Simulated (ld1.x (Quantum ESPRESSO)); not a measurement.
**Manganese: generating and testing a PAW potential**

Task: generate the file, and judge it by its errors in other configurations, its logarithmic derivatives, its ghosts and its cutoff.

Method: ld1.x (Quantum ESPRESSO) 7.5, PBEsol, scalar-relativistic.

## (1) Settings

The settings as typed:

```
element                 : manganese (Mn, Z = 25)
type                    : PAW
frozen core             : [Ar]
valence charge          : 7
reference configuration : 3d5 4s2 4p0
partial waves           : 4s (bound): rcut 2.10, rcutus 2.70 bohr; 4s channel at 0.2 Ry: rcut 2.10, rcutus 2.70 bohr; 4p (bound, empty): rcut 2.70, rcutus 3.00 bohr; 4p channel at 2.2 Ry: rcut 2.70, rcutus 3.00 bohr; 3d (bound): rcut 0.85, rcutus 1.00 bohr; 3d channel at 0.7 Ry: rcut 0.85, rcutus 1.00 bohr
local potential         : all-electron potential smoothed inside 0.80 bohr (lloc = -1)
core correction         : Bessel-smoothed model core inside 0.75 bohr
augmentation charge     : PSQ, inside the norm-conserving radii
```

The outer shells as boxes (Hund's rule for the drawing; the calculation is spin-unpolarised):

```
[Ar] core
3d [↑ ][↑ ][↑ ][↑ ][↑ ]
4s [↑↓]
4p [  ][  ][  ]
```

The nodes and maxima of the atom's own shells, from an earlier all-electron run, set the scale for the radii.

All-electron outer shells of the reference configuration (PBEsol, scalar-relativistic, ld1.x):

| shell | level (eV) | outermost node (bohr) | outermost maximum (bohr) |
| --- | --- | --- | --- |
| 3s | -85.64 | 0.34 | 0.74 |
| 3p | -54.48 | 0.31 | 0.75 |
| 3d | -6.79 | – | 0.76 |
| 4s | -5.12 | 1.05 | 2.51 |
| 4p | -1.35 | 1.16 | 3.38 |

## (2) Generating the potential

Contents of Mn.in:

```
 &input
   title='Mn', zed=25., rel=1, dft='PBESOL', iswitch=3,
   config='[Ar] 3d5 4s2 4p0',
   nld=3, rlderiv=3.25, eminld=-2.0, emaxld=5.0, deld=0.02
 /
 &inputp
   pseudotype=3, lpaw=.true., tm=.true., lloc=-1, rcloc=0.80,
   nlcc=.true., new_core_ps=.true., rcore=0.75,
   which_augfun='PSQ', rmatch_augfun_nc=.true.,
   file_pseudopw='Mn.UPF', file_wfcaegen='ae.wfc', file_wfcncgen='nc.wfc', file_beta='beta', file_chi='chi', file_wfcusgen='us.wfc'
 /
6
4S  1  0   2.00   0.00  2.10  2.70  0.0
4S  1  0   0.00   0.20  2.10  2.70  0.0
4P  2  1   0.00   0.00  2.70  3.00  0.0
4P  2  1   0.00   2.20  2.70  3.00  0.0
3D  3  2   5.00   0.00  0.85  1.00  0.0
3D  3  2   0.00   0.70  0.85  1.00  0.0
 &test
   configts(1)='3d5 4s2 4p0'
 /
```

Launch:

```
$ ld1.x < Mn.in > Mn.out
```

Output in Mn.out (without the banner and most projector matrices):

```text
     Program LD1 v.7.5
     --------------------------- All-electron run ----------------------------

     Mn
     scalar relativistic calculation

     atomic number is 25.00
     dft =PBESOL   lsd =0 sic =0 latt =0  beta=0.20 tr2=1.0E-14
     Exchange-correlation= PBESOL
                           (   1   4  10   8   0   0   0)
     mesh =1187 r(mesh) = 100.09544 a.u. xmin = -7.00 dx = 0.01250
     1 Ry =  13.60569312 eV, c = 137.03599908

     n l     nl                  e(Ry)          e(Ha)          e(eV)
     1 0     1S 1( 2.00)      -472.0547      -236.0274     -6422.6318
     2 0     2S 1( 2.00)       -54.6174       -27.3087      -743.1073
     2 1     2P 1( 6.00)       -46.2864       -23.1432      -629.7589
     3 0     3S 1( 2.00)        -6.2947        -3.1474       -85.6441
     3 1     3P 1( 6.00)        -4.0044        -2.0022       -54.4824
     3 2     3D 1( 5.00)        -0.4993        -0.2497        -6.7940
     4 0     4S 1( 2.00)        -0.3766        -0.1883        -5.1246
     4 1     4P 1( 0.00)        -0.0990        -0.0495        -1.3473

     final scf error:  8.7E-15 reached in  28 iterations

     Etot =   -2314.330920 Ry,   -1157.165460 Ha,  -31488.076280 eV

     Ekin =    2339.588539 Ry,    1169.794269 Ha,   31831.723693 eV
     Encl =   -5527.166570 Ry,   -2763.583285 Ha,  -75200.932189 eV
     Eh   =     974.781424 Ry,     487.390712 Ha,   13262.576924 eV
     Exc  =    -101.534313 Ry,     -50.767157 Ha,   -1381.444708 eV

     normalization and overlap integrals

     s(1S/1S) =  1.000000  <r> =   0.0609  <r2> =    0.0050  r(max) =   0.0400
     s(2S/2S) =  1.000000  <r> =   0.2797  <r2> =    0.0924  r(max) =   0.2331
     s(2P/2P) =  1.000000  <r> =   0.2473  <r2> =    0.0752  r(max) =   0.1885
     s(3S/3S) =  1.000000  <r> =   0.8522  <r2> =    0.8387  r(max) =   0.7361
     s(3P/3P) =  1.000000  <r> =   0.9048  <r2> =    0.9664  r(max) =   0.7547
     s(3D/3D) =  1.000000  <r> =   1.2237  <r2> =    2.0297  r(max) =   0.7642
     s(4S/4S) =  1.000000  <r> =   3.0808  <r2> =   11.0264  r(max) =   2.5058
     s(4P/4P) =  1.000000  <r> =   4.4782  <r2> =   24.1204  r(max) =   3.3825

     ------------------------ End of All-electron run ------------------------

     --------------------- Generating PAW atomic setup --------------------

      Generating local potential from pseudized AE potential:
      Matching radius rcloc =   0.8000

      Local pseudo, rcloc= 0.803 Estimated cut-off energy=    37.91 Ry

      Computing core charge for nlcc:

       r > 0.75 : true rho core
      Core charge pseudized with two Bessel functions
      Integrated core pseudo-charge :   9.17
      Wfc-us  4S rcutus= 2.667  Estimated cut-off energy=     6.36 Ry
      Wfc-us  4S rcutus= 2.667  Estimated cut-off energy=     7.48 Ry
      Wfc-us  4P rcutus= 3.023  Estimated cut-off energy=     8.05 Ry
      Wfc-us  4P rcutus= 3.023  Estimated cut-off energy=    15.64 Ry
      Wfc-us  3D rcutus= 1.006  Estimated cut-off energy=   111.41 Ry
      Wfc-us  3D rcutus= 1.006  Estimated cut-off energy=   115.59 Ry

     Required augmentation: PSQ   radius:    3.000000

     Q pseudized with Bessel functions
     Expected ecutrho=     723.3805 due to l1=  2   l2=  2

     Estimated PAW energy = -121.405217 Ryd

     The PAW screened D coefficients
     1.35473     1.24691     0.00000     0.00000     0.00000     0.00000
     1.24691     1.15060     0.00000     0.00000     0.00000     0.00000
     0.00000     0.00000     0.18706     0.35495     0.00000     0.00000
     0.00000     0.00000     0.35495     0.77569     0.00000     0.00000
     0.00000     0.00000     0.00000     0.00000    -0.89653    -0.65382
     0.00000     0.00000     0.00000     0.00000    -0.65382    -0.46986

     The PAW descreened D coefficients (US)
     0.66231     0.54092     0.00000     0.00000     0.00000     0.00000
     0.54092     0.43633     0.00000     0.00000     0.00000     0.00000
     0.00000     0.00000     0.19748    -1.34580     0.00000     0.00000
     0.00000     0.00000    -1.34580    -0.42429     0.00000     0.00000
     0.00000     0.00000     0.00000     0.00000     4.33600     2.92477
     0.00000     0.00000     0.00000     0.00000     2.92477     2.75684

     ------------------- End of pseudopotential generation -------------------

     [... the all-electron block is printed once more ...]


     Computing logarithmic derivative in   3.23780
     Computing logarithmic derivative in   3.23780
     Computing the partial wave expansion
     R is outside the sphere for l=    0 j= 0.00
     R is outside the sphere for l=    0 j= 0.00
     R is outside the sphere for l=    1 j= 0.00
     R is outside the sphere for l=    1 j= 0.00
     R is outside the sphere for l=    2 j= 0.00
     R is outside the sphere for l=    2 j= 0.00

     ---------------------- Testing the pseudopotential ----------------------

     Mn
     scalar relativistic calculation

     atomic number is 25.00   valence charge is  7.00
     dft = SLA  PW   PSX  PSC   lsd =0 sic =0 latt =0  beta=0.20 tr2=1.0E-14
     mesh =1187 r(mesh) = 100.09544 xmin = -7.00 dx = 0.01250

     n l     nl             e AE (Ry)        e PS (Ry)    De AE-PS (Ry)
     3 2     3D   1( 5.00)       -0.49935       -0.49935        0.00000
     1 0     4S   1( 2.00)       -0.37665       -0.37665        0.00000
     2 1     4P   1( 0.00)       -0.09902       -0.09902        0.00000

     eps = 9.7E-15  iter =  4

     Etot =   -2314.330920 Ry,   -1157.165460 Ha,  -31488.076280 eV
     Etotps =  -121.405204 Ry,     -60.702602 Ha,   -1651.801955 eV

     Ekin =      66.061009 Ry,      33.030505 Ha,     898.805822 eV
     Encl =    -113.861396 Ry,     -56.930698 Ha,   -1549.163209 eV
     Ehrt =      27.929485 Ry,      13.964743 Ha,     380.000004 eV
     Ecxc =    -101.534303 Ry,     -50.767152 Ha,   -1381.444572 eV
     (Ecc =     -15.546730 Ry,      -7.773365 Ha,    -211.524041 eV)

     ---------------------- End of pseudopotential test ----------------------
```

Run time: 3.5 s. Hardware: 1 thread of AMD EPYC 7R43, shared host. This counts the later configuration tests of the new file too.

Partial waves on a coarse radial grid (AE all-electron, PS pseudo):

| r (bohr) | 4s AE | 4s PS |
| --- | --- | --- |
| 0.150 | 0.1441 | 0.0565 |
| 0.300 | 0.0546 | 0.1126 |
| 0.450 | -0.1679 | 0.1679 |
| 0.600 | -0.2683 | 0.2220 |
| 0.750 | -0.2402 | 0.2745 |
| 0.900 | -0.1368 | 0.3249 |
| 1.050 | -0.0038 | 0.3729 |
| 1.200 | 0.1308 | 0.4178 |
| 1.350 | 0.2528 | 0.4594 |
| 1.500 | 0.3565 | 0.4971 |
| 1.650 | 0.4404 | 0.5306 |
| 1.800 | 0.5055 | 0.5593 |
| 1.950 | 0.5538 | 0.5829 |
| 2.100 | 0.5874 | 0.6012 |
| 2.250 | 0.6084 | 0.6137 |
| 2.400 | 0.6191 | 0.6204 |
| 2.550 | 0.6210 | 0.6211 |
| 2.700 | 0.6157 | 0.6157 |
| 2.850 | 0.6047 | 0.6047 |
| 3.000 | 0.5892 | 0.5892 |
| 3.150 | 0.5701 | 0.5701 |
| 3.300 | 0.5485 | 0.5485 |
| 3.450 | 0.5249 | 0.5249 |
| 3.600 | 0.5001 | 0.5001 |
| 3.750 | 0.4745 | 0.4745 |
| 3.900 | 0.4486 | 0.4486 |

[end of part 1 of 2]
